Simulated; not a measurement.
# HfAs3: one candidate structure, part 2 of 4

Where does HfAs3 go from the start given, A15 type (Pm-3n, No. 223)?

DFT r2SCAN, scalar-relativistic, plane waves, PAW. Earlier steps stand in the parts before.

## (3) Rough relaxation on the coarse mesh

input.yaml, as its differences from that of step 2:

```diff
@@ -27 +27,6 @@
   eigenvalues: true
+relax:
+  adjacent_minimum: "off"
+  f_tol: 0.04
+  max_steps: 70
+  cell: { stress_tol: 0.4 }
```

Run with:

```console
$ dft run input.yaml --threads 1 --pin off --max-ram 2560MiB --backend cpu --events-out ev --progress --plain --runs-dir out
```

Log:

```text
Warning: RAYON_NUM_THREADS=1 ignored (pool sized by the plan → 1); use --threads N
Engine: dft, x86_64-unknown-linux-gnu
Pseudopotentials: kind: paw
Pseudopotential: Hf, paw, valence charge 26, recommended cutoff 500 eV (meta_gga), Hf.paw
Pseudopotential: As, paw, valence charge 15, recommended cutoff 500 eV (meta_gga), As.paw
Functional definition: r2SCAN
  parameter k0 = 0.174
  parameter k1 = 0.065
  parameter a1 = 4.9479
  exchange = r2scan_x(k0 = k0, k1 = k1, a1 = a1)
  correlation = r2scan_c
Crystal: 8 atoms, lattice volume = 169.890 Å³
Basis set: ecut = 500 eV, 4337 PW (Γ), exchange–correlation on 180×180×180 points (64 copies of the dense FFT grid, shifted against one another)
Bands: 86, of which v1, the nominal top of the filled ones, is band 71 counted from 1 (70 counted from 0)
Symmetry: 48 space group operations
Space group: Pm-3n (ITA 223), of the structure as read, at distance tolerance 5.5e-5 Å
k-points: 10 of 64
Non-local potential: Hf, projectors of the file, l = 0: 3, l = 1: 2, l = 2: 2, l = 3: 3
Non-local potential: As, projectors of the file, l = 0: 2, l = 1: 2, l = 2: 3, l = 3: 1
PAW form: soft (Blöchl's): semilocal exchange-correlation on the pseudo side does not see the compensation charge
PAW frozen core: Hf, regenerated for the run's functional (the file was generated under x = pbe(κ = 0.804, μ = 0.2195149727645171), c = pbe(β = 0.06672455060314922))
PAW frozen core: As, regenerated for the run's functional (the file was generated under x = pbe(κ = 0.804, μ = 0.2195149727645171), c = pbe(β = 0.06672455060314922))
PAW one-centre angular grid: Hf, 974 points (default); XC on 160 Gauss nodes
PAW one-centre angular grid: As, 590 points (default); XC on 160 Gauss nodes
Initial density: superposition of atomic densities (neutral atoms: chi_scale 0, normalization atom), corrected by the library's trained network
Initial wavefunctions: pseudopotential atomic-orbital guess
Functional: x = r2scan, c = r2scan; τ floored in thin density (d = 2e-4 eV/Å³)
SCF iter   1: F=-60653.848769 eV  HF=-60653.996778 eV  |F-HF|=1.48e-1  |Δ(HF+E_count)|=         —  Δρ=7.09e-3  dr2=1.91e-1  dr2_τ=9.76e-2  ethr=1.77e-3  ⟨swp⟩=5.0  Hψ=2609  notcnv=0  defer=7
preconditioner: auto → Kerker (q_TF=auto, 2.648 Å⁻¹)  [metal: Δε(μ)=0.035 eV  Ē_g=11.788 eV  σ=0.100 eV  W_gap=0.19  n_scr=56 (ndim 8)  ℏωp=23.1 eV  f_vac=0.000  D(μ)=7.89/eV (n_scr^D=80)]
SCF iter   2: F=-60653.959769 eV  HF=-60653.996259 eV  |F-HF|=3.65e-2  |Δ(HF+E_count)|=   5.18e-4  Δρ=3.71e-3  dr2=6.29e-2  dr2_τ=2.62e-3  ethr=1.35e-4  ⟨swp⟩=2.0  Hψ=1816  notcnv=0  defer=74
SCF iter   3: F=-60653.988989 eV  HF=-60653.994073 eV  |F-HF|=5.08e-3  |Δ(HF+E_count)|=   2.19e-3  Δρ=1.87e-3  dr2=1.09e-2  dr2_τ=9.82e-4  ethr=4.43e-5  ⟨swp⟩=2.1  Hψ=958  notcnv=0  defer=74
SCF iter   4: F=-60653.993338 eV  HF=-60653.993827 eV  |F-HF|=4.88e-4  |Δ(HF+E_count)|=   2.46e-4  Δρ=6.95e-4  dr2=1.09e-3  dr2_τ=5.81e-5  ethr=7.69e-6  ⟨swp⟩=2.0  Hψ=1151  notcnv=0  defer=74
SCF iter   5: F=-60653.993873 eV  HF=-60653.993815 eV  |F-HF|=5.77e-5  |Δ(HF+E_count)|=   1.14e-5  Δρ=3.55e-4  dr2=1.71e-4  dr2_τ=5.82e-6  ethr=7.64e-7  ⟨swp⟩=2.0  Hψ=1164  notcnv=0  defer=74
SCF iter   6: F=-60653.993917 eV  HF=-60653.993909 eV  |F-HF|=7.89e-6  |Δ(HF+E_count)|=   9.42e-5  Δρ=6.92e-5  dr2=1.13e-5  dr2_τ=9.88e-7  ethr=1.21e-7  ⟨swp⟩=2.0  Hψ=1227  notcnv=0  defer=74
SCF iter   7: F=-60653.993868 eV  HF=-60653.993867 eV  |F-HF|=7.79e-7  |Δ(HF+E_count)|=   4.25e-5  Δρ=3.02e-5  dr2=1.20e-6  dr2_τ=4.75e-8  ethr=7.92e-9  ⟨swp⟩=2.0  Hψ=1547  notcnv=0  defer=74
SCF iter   8: F=-60653.993868 eV  HF=-60653.993868 eV  |F-HF|=1.87e-8  |Δ(HF+E_count)|=   1.10e-6  Δρ=7.03e-6  dr2=1.33e-7  dr2_τ=6.24e-9  ethr=8.42e-10  ⟨swp⟩=2.0  Hψ=1475  notcnv=0  defer=74
SCF iter   9: F=-60653.993868 eV  HF=-60653.993868 eV  |F-HF|=7.11e-9  |Δ(HF+E_count)|=   9.56e-8  Δρ=3.32e-6  dr2=2.99e-8  dr2_τ=9.90e-10  ethr=7.04e-11  ⟨swp⟩=8.9  Hψ=3551  notcnv=0
SCF 1 converged in 9 iterations: F = -60653.993868 eV  dr2 = 2.99e-8
relax step   1: F+E_penalty+E_count = -60653.99386816 eV  Δ(F+E_penalty+E_count) = +0.000e0 eV  max|allowed force component| = 3.799e-18 eV/Å  Δτ_max = 0.0000 Å  P = -10.846 GPa  Ω = 169.890 Å³  (9 SCF iters, dr2 threshold 1.00e-7 eV, accepted)
Crystal: 8 atoms, lattice volume = 146.235 Å³
Basis set: ecut = 500 eV, 3743 PW (Γ), exchange–correlation on 180×180×180 points (64 copies of the dense FFT grid, shifted against one another)
Initial density: handed on by an earlier stage of this run
Initial wavefunctions: those handed on with the density
iter 1 solved again at ethr=1.13e-3 eV; its pass at ethr=3.10e-3 eV (dr2=1.61e0 eV) is discarded
SCF iter   1: F=-60653.584685 eV  HF=-60653.987211 eV  |F-HF|=4.03e-1  |Δ(HF+E_count)|=         —  Δρ=1.94e-2  dr2=1.59e0  dr2_τ=1.04e0  ethr=1.13e-3  ⟨swp⟩=1.1  Hψ=3603  notcnv=0
preconditioner: auto → Kerker (q_TF=auto, 2.715 Å⁻¹)  [metal: Δε(μ)=0.070 eV  Ē_g=12.295 eV  σ=0.100 eV  W_gap=0.38  n_scr=56 (ndim 8)  ℏωp=24.9 eV  f_vac=0.000  D(μ)=4.33/eV (n_scr^D=26)]
SCF iter   2: F=-60654.684351 eV  HF=-60654.788394 eV  |F-HF|=1.04e-1  |Δ(HF+E_count)|=   8.01e-1  Δρ=6.06e-3  dr2=1.33e-1  dr2_τ=2.86e-2  ethr=1.12e-3  ⟨swp⟩=3.4  Hψ=1695  notcnv=0
SCF iter   3: F=-60654.733336 eV  HF=-60654.782393 eV  |F-HF|=4.91e-2  |Δ(HF+E_count)|=   6.00e-3  Δρ=3.49e-3  dr2=4.33e-2  dr2_τ=1.16e-3  ethr=9.38e-5  ⟨swp⟩=2.2  Hψ=1409  notcnv=0  defer=1
SCF iter   4: F=-60654.770861 eV  HF=-60654.771848 eV  |F-HF|=9.88e-4  |Δ(HF+E_count)|=   1.05e-2  Δρ=1.68e-3  dr2=6.38e-3  dr2_τ=1.12e-4  ethr=3.05e-5  ⟨swp⟩=2.0  Hψ=1466  notcnv=0  defer=1
SCF iter   5: F=-60654.772512 eV  HF=-60654.774221 eV  |F-HF|=1.71e-3  |Δ(HF+E_count)|=   2.37e-3  Δρ=8.42e-4  dr2=2.12e-3  dr2_τ=1.57e-4  ethr=4.50e-6  ⟨swp⟩=2.0  Hψ=1622  notcnv=0  defer=1
SCF iter   6: F=-60654.773565 eV  HF=-60654.773831 eV  |F-HF|=2.65e-4  |Δ(HF+E_count)|=   3.90e-4  Δρ=3.82e-4  dr2=3.98e-4  dr2_τ=1.40e-5  ethr=1.49e-6  ⟨swp⟩=3.0  Hψ=1815  notcnv=0  defer=3
SCF iter   7: F=-60654.773770 eV  HF=-60654.773764 eV  |F-HF|=5.47e-6  |Δ(HF+E_count)|=   6.65e-5  Δρ=1.45e-4  dr2=3.41e-5  dr2_τ=7.49e-7  ethr=2.80e-7  ⟨swp⟩=2.0  Hψ=1573  notcnv=0  defer=9
SCF iter   8: F=-60654.773782 eV  HF=-60654.773787 eV  |F-HF|=5.02e-6  |Δ(HF+E_count)|=   2.30e-5  Δρ=5.10e-5  dr2=7.50e-6  dr2_τ=2.89e-7  ethr=2.40e-8  ⟨swp⟩=2.0  Hψ=1551  notcnv=0  defer=9
SCF iter   9: F=-60654.773786 eV  HF=-60654.773786 eV  |F-HF|=1.64e-7  |Δ(HF+E_count)|=   9.17e-7  Δρ=1.19e-5  dr2=3.74e-7  dr2_τ=2.42e-8  ethr=5.63e-10  ⟨swp⟩=4.8  Hψ=3401  notcnv=0
SCF 2 converged in 9 iterations: F = -60654.773786 eV  dr2 = 3.74e-7
relax step   2: F+E_penalty+E_count = -60654.77378604 eV  Δ(F+E_penalty+E_count) = -7.799e-1 eV  max|allowed force component| = 8.249e-18 eV/Å  Δτ_max = 0.0000 Å  P = +2.134 GPa  Ω = 146.235 Å³  energy of the carried Pulay correction = +3.324e-3 eV  (9 SCF iters, dr2 threshold 8.00e-7 eV, accepted)
Crystal: 8 atoms, lattice volume = 149.659 Å³
Basis set: ecut = 500 eV, 3791 PW (Γ), exchange–correlation on 180×180×180 points (64 copies of the dense FFT grid, shifted against one another)
iter 1 solved again at ethr=3.28e-5 eV; its pass at ethr=3.10e-3 eV (dr2=4.66e-2 eV) is discarded
SCF iter   1: F=-60654.756396 eV  HF=-60654.765864 eV  |F-HF|=9.47e-3  |Δ(HF+E_count)|=         —  Δρ=3.26e-3  dr2=4.63e-2  dr2_τ=2.73e-2  ethr=3.28e-5  ⟨swp⟩=1.5  Hψ=3448  notcnv=0
preconditioner: auto → Kerker (q_TF=auto, 2.705 Å⁻¹)  [metal: Δε(μ)=0.067 eV  Ē_g=12.051 eV  σ=0.100 eV  W_gap=0.34  n_scr=56 (ndim 8)  ℏωp=24.7 eV  f_vac=0.000  D(μ)=5.80/eV (n_scr^D=56)]
SCF iter   2: F=-60654.787925 eV  HF=-60654.790855 eV  |F-HF|=2.93e-3  |Δ(HF+E_count)|=   2.50e-2  Δρ=1.00e-3  dr2=3.96e-3  dr2_τ=6.57e-4  ethr=3.26e-5  ⟨swp⟩=2.0  Hψ=1178  notcnv=0
SCF iter   3: F=-60654.789260 eV  HF=-60654.790666 eV  |F-HF|=1.41e-3  |Δ(HF+E_count)|=   1.89e-4  Δρ=5.90e-4  dr2=1.31e-3  dr2_τ=2.54e-5  ethr=2.79e-6  ⟨swp⟩=2.8  Hψ=1646  notcnv=0
SCF iter   4: F=-60654.790329 eV  HF=-60654.790367 eV  |F-HF|=3.80e-5  |Δ(HF+E_count)|=   2.99e-4  Δρ=2.80e-4  dr2=1.89e-4  dr2_τ=3.50e-6  ethr=9.19e-7  ⟨swp⟩=2.0  Hψ=1443  notcnv=0
SCF iter   5: F=-60654.790344 eV  HF=-60654.790382 eV  |F-HF|=3.75e-5  |Δ(HF+E_count)|=   1.50e-5  Δρ=1.30e-4  dr2=4.47e-5  dr2_τ=2.47e-6  ethr=1.33e-7  ⟨swp⟩=2.0  Hψ=1579  notcnv=0
SCF iter   6: F=-60654.790367 eV  HF=-60654.790373 eV  |F-HF|=5.25e-6  |Δ(HF+E_count)|=   9.21e-6  Δρ=6.10e-5  dr2=9.42e-6  dr2_τ=2.96e-7  ethr=3.15e-8  ⟨swp⟩=2.0  Hψ=1500  notcnv=0
SCF iter   7: F=-60654.790373 eV  HF=-60654.790372 eV  |F-HF|=2.93e-7  |Δ(HF+E_count)|=   2.65e-7  Δρ=2.55e-5  dr2=1.16e-6  dr2_τ=3.56e-8  ethr=6.63e-9  ⟨swp⟩=2.3  Hψ=1545  notcnv=0
SCF iter   8: F=-60654.790373 eV  HF=-60654.790373 eV  |F-HF|=3.53e-7  |Δ(HF+E_count)|=   8.79e-7  Δρ=1.16e-5  dr2=4.39e-7  dr2_τ=9.63e-9  ethr=5.63e-10  ⟨swp⟩=5.1  Hψ=3336  notcnv=0
SCF 3 converged in 8 iterations: F = -60654.790373 eV  dr2 = 4.39e-7
relax step   3: F+E_penalty+E_count = -60654.79037278 eV  Δ(F+E_penalty+E_count) = -1.659e-2 eV  max|allowed force component| = 8.687e-18 eV/Å  Δτ_max = 0.0000 Å  P = -0.483 GPa  Ω = 149.659 Å³  energy of the carried Pulay correction = +2.812e-3 eV  (8 SCF iters, dr2 threshold 8.00e-7 eV, accepted)
[... 10 lines left out ...]
relax step   4: F+E_penalty+E_count = -60654.79146532 eV  Δ(F+E_penalty+E_count) = -1.093e-3 eV  max|allowed force component| = 9.911e-18 eV/Å  Δτ_max = 0.0000 Å  P = -0.012 GPa  Ω = 149.016 Å³  energy of the carried Pulay correction = +2.907e-3 eV  (6 SCF iters, dr2 threshold 5.82e-7 eV, accepted)
Basis set: ecut = 500 eV, 3791 PW (Γ), exchange–correlation on 160×160×160 points (64 copies of the dense FFT grid, shifted against one another)
Initial wavefunctions: pseudopotential atomic-orbital guess (no wavefunctions were taken with the density)
iter 1 solved again at ethr=1.38e-8 eV; its pass at ethr=3.10e-3 eV (dr2=1.97e-5 eV) is discarded
SCF iter   1: F=-60654.788931 eV  HF=-60654.788919 eV  |F-HF|=1.15e-5  |Δ(HF+E_count)|=         —  Δρ=6.79e-5  dr2=9.31e-7  dr2_τ=3.82e-6  ethr=1.38e-8  ⟨swp⟩=3.8  Hψ=5225  notcnv=0
preconditioner: auto → Kerker (q_TF=auto, 2.706 Å⁻¹)  [metal: Δε(μ)=0.037 eV  Ē_g=12.088 eV  σ=0.100 eV  W_gap=0.20  n_scr=56 (ndim 8)  ℏωp=24.7 eV  f_vac=0.000  D(μ)=5.47/eV (n_scr^D=32)]
SCF iter   2: F=-60654.788923 eV  HF=-60654.788920 eV  |F-HF|=2.55e-6  |Δ(HF+E_count)|=   6.09e-7  Δρ=3.75e-5  dr2=3.12e-7  dr2_τ=1.38e-7  ethr=6.56e-10  ⟨swp⟩=2.0  Hψ=1568  notcnv=0
SCF iter   3: F=-60654.788923 eV  HF=-60654.788923 eV  |F-HF|=1.80e-7  |Δ(HF+E_count)|=   2.55e-6  Δρ=9.78e-6  dr2=3.40e-8  dr2_τ=1.36e-8  ethr=2.20e-10  ⟨swp⟩=2.0  Hψ=1359  notcnv=0
SCF iter   4: F=-60654.788923 eV  HF=-60654.788923 eV  |F-HF|=3.85e-9  |Δ(HF+E_count)|=   1.99e-7  Δρ=2.53e-6  dr2=7.37e-9  dr2_τ=8.05e-10  ethr=2.39e-11  ⟨swp⟩=2.0  Hψ=1263  notcnv=0
SCF iter   5: F=-60654.788923 eV  HF=-60654.788923 eV  |F-HF|=2.33e-10  |Δ(HF+E_count)|=   6.74e-9  Δρ=1.46e-6  dr2=4.10e-9  dr2_τ=7.19e-11  ethr=3.61e-12  ⟨swp⟩=4.3  Hψ=3000  notcnv=0
SCF 5 converged in 5 iterations: F = -60654.788923 eV  dr2 = 4.10e-9
relax step   5: F+E_penalty+E_count = -60654.78892286 eV  Δ(F+E_penalty+E_count) = +2.542e-3 eV  max|allowed force component| = 1.193e-17 eV/Å  Δτ_max = 0.0000 Å  P = -0.019 GPa  Ω = 149.016 Å³  stress off target by 1.93e-2 GPa  SCF on the basis re-selected at this cell (its energy is not comparable with the rows above)  (5 SCF iters)
basis re-selected at this cell: Δ(F+E_penalty+E_count) = +2.542e-3 eV, ΔP = -0.007 GPa vs the last step (what re-selecting the basis moved, of the pressure what is left beyond the Pulay correction that the steps carried, after the strain that the cell walked since its last selection, with what the two solves' SCF thresholds leave and, on support functions, any second-order correction that the steps lacked; it is no measure of the basis error at this ecutwfc). The dense FFT grid was sized anew with the basis: this SCF ran on 40×40×40 points, the steps before it on 45×45×45, so part of this shift can come from that change (see relax.cell in the input reference). This SCF's stress stands 1.93e-2 GPa from its target on what of the cell is left free (relax.cell.stress_tol is 4.00e-1 GPa) and its largest allowed force component is 1.19e-17 eV/Å (relax.f_tol is 4.00e-2 eV/Å): within both
SCF converged after 5 iterations
Free energy (F): -60654.788923 eV
Harris-Foulkes:  -60654.788923 eV  (|F-HF|=2.33e-10)
Internal energy: -60654.761572 eV  (E = F + TS)
E sigma→0 (E₀):  -60654.775248 eV
Entropy (-TS):   -0.027351 eV (-3.419 meV/atom)
Fermi energy:    15.546831 eV
--- Per-component energies (eV) ---
  E_band       = -1198.140915
  E_kinetic    = 1463.741108
  E_local      = -19008.324847  (includes V_loc(G=0)·N_el)
  E_nonlocal   = -6521.048398
  E_hartree    = 9864.174737
  E_xc         = -1013.251148
  E_vxc        = -1095.875734  (∫ρ·V_xc dr)
  E_paw        = -24982.312576  (= ΣΔE_a)
  E_vpaw       = 4179.162675  (= ΣTr[D̂ρ^β])
  E_aug_tail   = -0.000038  (compensation charges beyond the density's cutoff)
  E_vtau       = 55.859752  (kinetic-family band-sum trace: ∫τ·v_τ [+ j·A + Jᵃ·Aᵃ] dr)
  E_ewald      = -20449.639007
  E_core_change = -8.101403  (= ΣΔE_core)
  E_smearing   = -0.027351  (= −TS)
  E_closure    = -0.000000  (closes the sum)
  Σ components = -60654.788923   (vs F -60654.788923, Δ=0.00e0)
--- Forces (eV/Å), atoms counted from 1 ---
  atom   1  Hf    -0.00000000     0.00000000     0.00000000
  atom   2  Hf     0.00000000    -0.00000000    -0.00000000
  atom   3  As     0.00000000     0.00000000    -0.00000000
  atom   4  As    -0.00000000    -0.00000000     0.00000000
  atom   5  As     0.00000000     0.00000000    -0.00000000
  atom   6  As    -0.00000000    -0.00000000     0.00000000
  atom   7  As     0.00000000    -0.00000000     0.00000000
  atom   8  As    -0.00000000    -0.00000000    -0.00000000
  max |Σ_I F_I| component: 4.12e-18 eV/Å
--- Stress (GPa, compression-positive) ---
       -0.019258      -0.000000      -0.000000
       -0.000000      -0.019258      -0.000000
       -0.000000      -0.000000      -0.019258
  P = ⅓ Tr σ = -0.0193 GPa (-0.193 kbar)
--- Band table (eV; the first three rows and the last of 10) ---
  k-point 0: bands = ["-48.8119", "-48.8115", "-20.9856", "-20.9826", "-20.9826", "-20.9240", "-20.9240", "-20.9240", "-20.9121", "-20.9121", "-20.9121", "-20.8757", "-20.8757", "-20.8757", "-20.8738", "-20.8738", "-20.8738", "-20.8572", "-20.8572", "-20.8572", "-20.8452", "-20.8442", "-20.8442", "-20.8414", "-20.8390", "-20.8390", "-20.8390", "-20.8353", "-20.8353", "-20.8353", "-20.8247", "-20.8247", "-16.8018", "-16.8018", "-16.8018", "-16.7878", "-16.7878", "-16.7878", "0.4543", "2.7242", "2.7242", "2.7242", "2.7366", "2.7366", "2.7366", "2.7391", "2.7391", "2.7391", "2.7400", "2.7414", "2.7414", "2.7414", "2.7444", "3.3936", "3.3936", "6.2710", "6.2710", "6.2710", "9.6183", "9.6183", "10.0294", "10.9272", "10.9272", "10.9272", "12.1420", "12.1420", "12.1420", "14.9182", "14.9182", "14.9182", "15.0740", "15.0740", "15.0740", "18.4744", "18.4744", "19.3605", "19.3605", "19.4921", "19.6599", "21.0403", "21.0403", "21.0403", "21.6664", "21.6664", "21.6664", "21.7195"]
  k-point 1: bands = ["-48.8118", "-48.8116", "-20.9844", "-20.9829", "-20.9650", "-20.9218", "-20.9213", "-20.9213", "-20.9134", "-20.9086", "-20.9086", "-20.8810", "-20.8810", "-20.8757", "-20.8755", "-20.8745", "-20.8745", "-20.8741", "-20.8577", "-20.8577", "-20.8441", "-20.8438", "-20.8435", "-20.8418", "-20.8402", "-20.8402", "-20.8397", "-20.8363", "-20.8339", "-20.8339", "-20.8251", "-20.8250", "-16.8018", "-16.7998", "-16.7998", "-16.7919", "-16.7899", "-16.7899", "0.7861", "2.7205", "2.7270", "2.7270", "2.7284", "2.7361", "2.7361", "2.7361", "2.7395", "2.7395", "2.7402", "2.7405", "2.7412", "2.7412", "2.7437", "2.8431", "3.6973", "5.6000", "6.2845", "6.2845", "9.0468", "9.7242", "10.2173", "10.2173", "11.2555", "12.4295", "12.5445", "13.0855", "13.0855", "13.4728", "14.3141", "14.9409", "14.9409", "15.5481", "15.5481", "18.1097", "18.2703", "18.6696", "19.2352", "19.4120", "19.4120", "19.4771", "20.1960", "20.7419", "20.7419", "21.0175", "21.5762", "21.5965"]
  k-point 2: bands = ["-48.8117", "-48.8117", "-20.9836", "-20.9836", "-20.9215", "-20.9215", "-20.9193", "-20.9193", "-20.9160", "-20.9160", "-20.8981", "-20.8981", "-20.8932", "-20.8932", "-20.8748", "-20.8748", "-20.8744", "-20.8744", "-20.8582", "-20.8582", "-20.8439", "-20.8439", "-20.8411", "-20.8411", "-20.8409", "-20.8409", "-20.8396", "-20.8396", "-20.8328", "-20.8328", "-20.8254", "-20.8254", "-16.7989", "-16.7989", "-16.7952", "-16.7952", "-16.7945", "-16.7945", "1.6973", "1.6973", "2.7222", "2.7222", "2.7305", "2.7305", "2.7349", "2.7349", "2.7390", "2.7390", "2.7401", "2.7401", "2.7407", "2.7407", "2.7420", "2.7420", "4.5261", "4.5261", "6.2991", "6.2991", "9.4039", "9.4039", "9.8162", "9.8162", "12.3667", "12.3667", "13.2366", "13.2366", "13.6393", "13.6393", "14.9619", "14.9619", "15.3082", "15.3082", "16.9675", "16.9675", "17.5314", "17.5314", "18.9544", "18.9544", "19.1350", "19.1350", "19.4892", "19.4892", "20.2297", "20.2297", "21.2590", "21.2590"]
  k-point 9: bands = ["-48.8117", "-48.8117", "-20.9207", "-20.9207", "-20.9207", "-20.9207", "-20.9207", "-20.9207", "-20.8981", "-20.8981", "-20.8981", "-20.8981", "-20.8956", "-20.8956", "-20.8956", "-20.8956", "-20.8956", "-20.8956", "-20.8918", "-20.8918", "-20.8431", "-20.8431", "-20.8431", "-20.8431", "-20.8431", "-20.8431", "-20.8318", "-20.8318", "-20.8318", "-20.8318", "-20.8318", "-20.8318", "-16.7990", "-16.7990", "-16.7990", "-16.7990", "-16.7990", "-16.7990", "2.7255", "2.7255", "2.7255", "2.7255", "2.7255", "2.7255", "2.7394", "2.7394", "2.7394", "2.7394", "2.7394", "2.7394", "2.7412", "2.7412", "3.6823", "3.6823", "3.6823", "3.6823", "3.6823", "3.6823", "8.9530", "8.9530", "13.7660", "13.7660", "13.7660", "13.7660", "14.3528", "14.3528", "14.3528", "14.3528", "14.3528", "14.3528", "14.7450", "14.7450", "14.7450", "14.7450", "14.7450", "14.7450", "19.2218", "19.2218", "19.2218", "19.2218", "19.2218", "19.2218", "21.5351", "21.5351", "21.5351", "21.5351"]
--- Relaxed structure (4 steps of the walk, 4 accepted, 1 SCFs on fresh bases) ---
  F+E_penalty+E_count = -60654.78892286 eV   max|allowed force component| = 1.193e-17 eV/Å   (the final SCF, on the basis selected at the relaxed cell)
  cell:  # Å, volume = 149.0157 Å³
    - [5.301644997058982, -1.7935222607106134e-33, -5.135813185032629e-34]
    - [-2.4354989088396918e-33, 5.301644997058982, -3.209883240645393e-34]
    - [5.135813185032629e-34, -4.493836536903551e-34, 5.301644997058982]
  atoms:
    - { symbol: Hf, position: [3.4575651935053106e-35, -2.627274124775193e-35, -3.7241412626068e-36] }
    - { symbol: Hf, position: [0.5, 0.5, 0.5] }
    - { symbol: As, position: [-2.3697537183183373e-35, 0.5, 0.25] }
    - { symbol: As, position: [-3.239097332203454e-35, 0.5, 0.75] }
    - { symbol: As, position: [0.25, 8.420634301681454e-35, 0.5] }
    - { symbol: As, position: [0.75, -7.227550748250582e-35, 0.5] }
    - { symbol: As, position: [0.5, 0.75, -9.519765355174219e-36] }
    - { symbol: As, position: [0.5, 0.25, -9.519765355174229e-36] }
```

It took 33 s on 1 thread of AMD EPYC 9B45 (Zen 5), shared host; peak memory 0.97 GiB.

The steps of the relaxation:

| step | E - E(step 1) (eV/cell) | largest force component (eV/Å) | pressure (GPa) | volume (Å³) |
| --- | --- | --- | --- | --- |
| 1 | 0.0000 | 0.0000 | -10.85 | 169.89 |
| 2 | -0.7799 | 0.0000 | 2.13 | 146.23 |
| 3 | -0.7965 | 0.0000 | -0.48 | 149.66 |
| 4 | -0.7976 | 0.0000 | -0.01 | 149.02 |
| 5 | -0.7951 | 0.0000 | -0.02 | 149.02 |

Step 1 is the start. Step 5 repeats the geometry before it on a plane-wave basis chosen anew for that cell, so its energy need not be comparable with the rows above.

|  | before | after | change |
| --- | --- | --- | --- |
| a (Å) | 5.538 | 5.302 | -4.3 % |
| b (Å) | 5.538 | 5.302 | -4.3 % |
| c (Å) | 5.538 | 5.302 | -4.3 % |
| volume (Å³/atom) | 21.24 | 18.63 | -12.3 % |
| shortest distance (Å) | 2.769 | 2.651 | -4.3 % |
| space group (0.01 Å) | Pm-3n | Pm-3n | same |

Forces and stress were held to the start's 48 operations: a distortion of lower symmetry was not tested.

(Part 2 of 4 ends here.)
